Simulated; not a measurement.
**Al3GaN4: band edges up the ladder**

Aim: the gap, band edges and levels at named points of Al3GaN4.

Program: an electronic-structure code. Level of theory: DFT PBEsol, scalar-relativistic, plane waves, PAW. These are calculated values, not measurements.

That is the level of the relaxation; later steps name their own.

### 1 Starting point

It takes space group Cmc2_1 (No. 36, orthorhombic). The conventional cell has a = 6.268 Å, b = 10.856 Å, c = 5.014 Å, α = 90.00°, β = 90.00°, γ = 90.00°. Around Ga (site symmetry m) lie 4 N at 1.91 Å. Al (site symmetry 1) has 4 N at 1.91 Å as nearest neighbours. Al (site symmetry m) is surrounded by 4 N at 1.91 Å. N (site symmetry m) is surrounded by 2 Ga at 1.91 Å and 2 Al at 1.91 Å. N (site symmetry 1) has 3 Al at 1.91 Å and 1 Ga at 1.91 Å as nearest neighbours. N (site symmetry m) is surrounded by 4 Al at 1.91 Å.

Structure file:

```cif
data_structure
_symmetry_space_group_name_H-M 'P 1'
_symmetry_Int_Tables_number 1
_cell_length_a 5.0143
_cell_length_b 6.2676
_cell_length_c 6.2676
_cell_angle_alpha 120.000
_cell_angle_beta 90.000
_cell_angle_gamma 90.000
_cell_volume 170.58
loop_
_atom_site_label
_atom_site_type_symbol
_atom_site_fract_x
_atom_site_fract_y
_atom_site_fract_z
_atom_site_occupancy
Ga1 Ga 0.00000 0.16667 0.33333 1
Al1 Al 0.00000 0.16667 0.83333 1
Al2 Al 0.00000 0.66667 0.33333 1
Al3 Al 0.00000 0.66667 0.83333 1
Ga2 Ga 0.50000 0.33333 0.66667 1
Al4 Al 0.50000 0.33333 0.16667 1
Al5 Al 0.50000 0.83333 0.66667 1
Al6 Al 0.50000 0.83333 0.16667 1
N1 N 0.62000 0.16667 0.33333 1
N2 N 0.62000 0.16667 0.83333 1
N3 N 0.62000 0.66667 0.33333 1
N4 N 0.62000 0.66667 0.83333 1
N5 N 0.12000 0.33333 0.66667 1
N6 N 0.12000 0.33333 0.16667 1
N7 N 0.12000 0.83333 0.66667 1
N8 N 0.12000 0.83333 0.16667 1
```

(A quick probe on a coarse mesh, which set the mesh and smearing, is not shown.)

### 3 Coarse relaxation

File input.yaml:

```yaml
crystal:
  lattice:
    - [0.0, 0.0, -5.01425129]
    - [3.13378122, 5.42786829, 0.0]
    - [3.13378122, -5.42786829, 0.0]
  atoms:
    - { symbol: Ga, position: [0.0, 0.16666667, 0.33333333] }
    - { symbol: Al, position: [0.0, 0.16666667, 0.83333333] }
    - { symbol: Al, position: [0.0, 0.66666667, 0.33333333] }
    - { symbol: Al, position: [0.0, 0.66666667, 0.83333333] }
    - { symbol: Ga, position: [0.5, 0.33333333, 0.66666667] }
    - { symbol: Al, position: [0.5, 0.33333333, 0.16666667] }
    - { symbol: Al, position: [0.5, 0.83333333, 0.66666667] }
    - { symbol: Al, position: [0.5, 0.83333333, 0.16666667] }
    - { symbol: "N", position: [0.62, 0.16666667, 0.33333333] }
    - { symbol: "N", position: [0.62, 0.16666667, 0.83333333] }
    - { symbol: "N", position: [0.62, 0.66666667, 0.33333333] }
    - { symbol: "N", position: [0.62, 0.66666667, 0.83333333] }
    - { symbol: "N", position: [0.12, 0.33333333, 0.66666667] }
    - { symbol: "N", position: [0.12, 0.33333333, 0.16666667] }
    - { symbol: "N", position: [0.12, 0.83333333, 0.66666667] }
    - { symbol: "N", position: [0.12, 0.83333333, 0.16666667] }
basis:
  ecutwfc: 420
kpoints:
  mp_grid: { grid: [4, 6, 6] }
hamiltonian:
  xc: pbesol
scf:
  occupations: { method: gaussian, width: 0.1 }
output:
  forces: true
  stress: true
  eigenvalues: true
relax:
  adjacent_minimum: "off"
  f_tol: 0.05
  max_steps: 80
  cell: { stress_tol: 0.5 }
```

Launch:

```console
dft run input.yaml --threads 4 --pin off --max-ram 10240MiB --backend cpu --events-out ev --progress --plain --runs-dir out
```

Further runs follow: relaxing cell and atoms; band edges over the whole zone; the run at PBEsol.

Q: Predict the outcome of this session. Wanted: relaxed cell; volume; formation energy; gap, PBEsol.

The runs gave:

| quantity | value |
| --- | --- |
| relaxed cell (conventional) | a = 6.260 Å, b = 10.837 Å, c = 5.043 Å, α = 90.00°, β = 90.00°, γ = 90.00° |
| space group (0.01 Å) | Cmc2_1 (No. 36) |
| volume | 10.69 Å³/atom |
| formation energy (elements from runs with the same settings, not shown) | -1.24 eV/atom |
| gap, PBEsol | 3.49 eV, direct |

**Reading.** Relaxation left the volume within 0.5 % of the start. At PBEsol the gap is 3.49 eV, from Γ to Γ.

These are semilocal Kohn-Sham gaps, which aren't the measured quantity. Such gaps usually fall short of the measured ones.

Run times: 5 timed runs behind this (inputs of 16 atoms) took 2.7 to 43 s of wall time each (median 27 s), on 4 threads of Arm Neoverse V2. Among them: PBEsol single point, 2.7 s; PBEsol cell relaxation (2 runs), 31 to 43 s each. This isn't a like-for-like benchmark. The hosts were shared, and the program was a development build.
